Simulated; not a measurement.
This was printed by a script on the DFT code, driven from Python, for a geometry optimisation of C3H5BCl2, SMILES C=CCB(Cl)Cl. What did the script look like? Settings: B3LYP, def2-SVP basis, multiplicity 1, D4 dispersion.

Contents of `c3h5bcl2.xyz`:
```text
11

C    -1.23510   -0.93140    0.77910
C    -0.69090   -0.65740   -0.40740
C     0.71740   -0.22520   -0.50670
B     0.99370    1.30890   -0.06390
Cl    1.95990    1.72950    1.38140
Cl    0.09400    2.65110   -1.02830
H    -2.29440   -1.20010    0.80040
H    -0.70510   -0.74560    1.69480
H    -1.24710   -0.77860   -1.28190
H     1.10310   -0.32950   -1.51740
H     1.36980   -0.87860    0.17050
```

```console
$ python c3h5bcl2_opt.py
step   1  E = -28906.299186 eV  largest force component 2.1969 eV/A
step   2  E = -28906.533657 eV  largest force component 0.9246 eV/A
step   3  E = -28906.635841 eV  largest force component 0.7865 eV/A
step   4  E = -28906.659994 eV  largest force component 1.9246 eV/A
step   5  E = -28906.700638 eV  largest force component 0.4784 eV/A
step   6  E = -28906.705665 eV  largest force component 0.5359 eV/A
step   7  E = -28906.718066 eV  largest force component 0.2267 eV/A
step   8  E = -28906.724544 eV  largest force component 0.1635 eV/A
step   9  E = -28906.725313 eV  largest force component 0.2875 eV/A
step  10  E = -28906.724873 eV  largest force component 0.3447 eV/A
step  11  E = -28906.736599 eV  largest force component 0.1092 eV/A
step  12  E = -28906.737952 eV  largest force component 0.0564 eV/A
step  13  E = -28906.737908 eV  largest force component 0.1228 eV/A
step  14  E = -28906.738502 eV  largest force component 0.0350 eV/A
step  15  E = -28906.738721 eV  largest force component 0.0299 eV/A
step  16  E = -28906.738866 eV  largest force component 0.0212 eV/A
step  17  E = -28906.738960 eV  largest force component 0.0138 eV/A
step  18  E = -28906.738969 eV  largest force component 0.0197 eV/A
step  19  E = -28906.739020 eV  largest force component 0.0110 eV/A
step  20  E = -28906.739027 eV  largest force component 0.0110 eV/A
step  21  E = -28906.739054 eV  largest force component 0.0052 eV/A
converged              True
free_energy_ev         -28906.739303524948
reference_energy_ev    -28906.2726320463
n_frozen               0
n_occupied             [31, 31]
n_virtual              [86, 86]
pair        before    after (A)
C0-C1        1.3338   1.3365
C0-H6        1.0931   1.0933
C0-H7        1.0742   1.0950
C1-C2        1.4765   1.5126
C1-H8        1.0435   1.0966
C2-B3        1.6205   1.5704
C2-H9        1.0868   1.1034
C2-H10       1.1451   1.1002
B3-Cl4       1.7887   1.7597
B3-Cl5       1.8818   1.7633
```

One script that gives this output:

`c3h5bcl2_opt.py`:
```python
# -*- coding: utf-8 -*-
"""Minimum-energy structure of C3H5BCl2."""

import itertools
import warnings

import dft as az
from ase.data import atomic_numbers, covalent_radii
import numpy as np

warnings.simplefilter("ignore", az.DeckWarning)

molecule = az.Crystal.molecule_from_extxyz("c3h5bcl2.xyz")

calculation = molecule.calculation().basis(gaussian="def2-SVP").functional("b3lyp", dispersion="d4")
symbols = [site.symbol for site in molecule.cartesian_sites]
start = np.array([site.position_ang for site in molecule.cartesian_sites], dtype=float)
def progress(event):
    if event["event"] == "relax_step":
        row = event["data"]
        print(f"step {row['step']:3d}  E = {row['lagrangian_ev']:.6f} eV  largest force component {row['allowed_force_max_ev_ang']:.4f} eV/A")


summary = calculation.relax(force_tolerance=0.01).session().plan().execute(on_event=progress).report
end = np.array(summary["positions_ang"])

for key in ("converged", "free_energy_ev", "reference_energy_ev", "n_frozen", "n_occupied", "n_virtual"):
    print(f"{key:22s} {summary[key]}")

# pairs closer than 1.2 times the sum of covalent radii, before or after
radius = [covalent_radii[atomic_numbers[s]] for s in symbols]
span = lambda where, i, j: np.linalg.norm(where[i] - where[j])
bonded = [(i, j) for i, j in itertools.combinations(range(len(symbols)), 2) if min(span(start, i, j), span(end, i, j)) < 1.2 * (radius[i] + radius[j])]
print("pair        before    after (A)")
for i, j in bonded:
    print(f"{symbols[i]}{i}-{symbols[j]}{j}".ljust(10), f"{span(start, i, j):8.4f} {span(end, i, j):8.4f}")
with open("c3h5bcl2_opt.xyz", "w") as handle:
    handle.write(f"{len(symbols)}\nrelaxed C3H5BCl2\n")
    handle.writelines(f"{s:2s} {x:11.6f} {y:11.6f} {z:11.6f}\n" for s, (x, y, z) in zip(symbols, end))
```

Notes:
- Total energies depend on the basis set; only differences at equal settings carry meaning.
- The end point is the stationary point reached from this start; no frequency run checks that it is a minimum, and the basis set is modest.
- Total less reference energy is the dispersion correction.
- b3lyp holds the VWN-RPA fit, as in Gaussian; the form of ORCA and Turbomole is b3lyp5.
- The whole script took 2.5 min on 1 thread of Arm Neoverse V1, on a shared host, peak memory 0.36 GiB.

(A comment or docstring line of the script was reworded after the run, the code is as it ran; lines on the test bed's own set-up are left out of the output.)
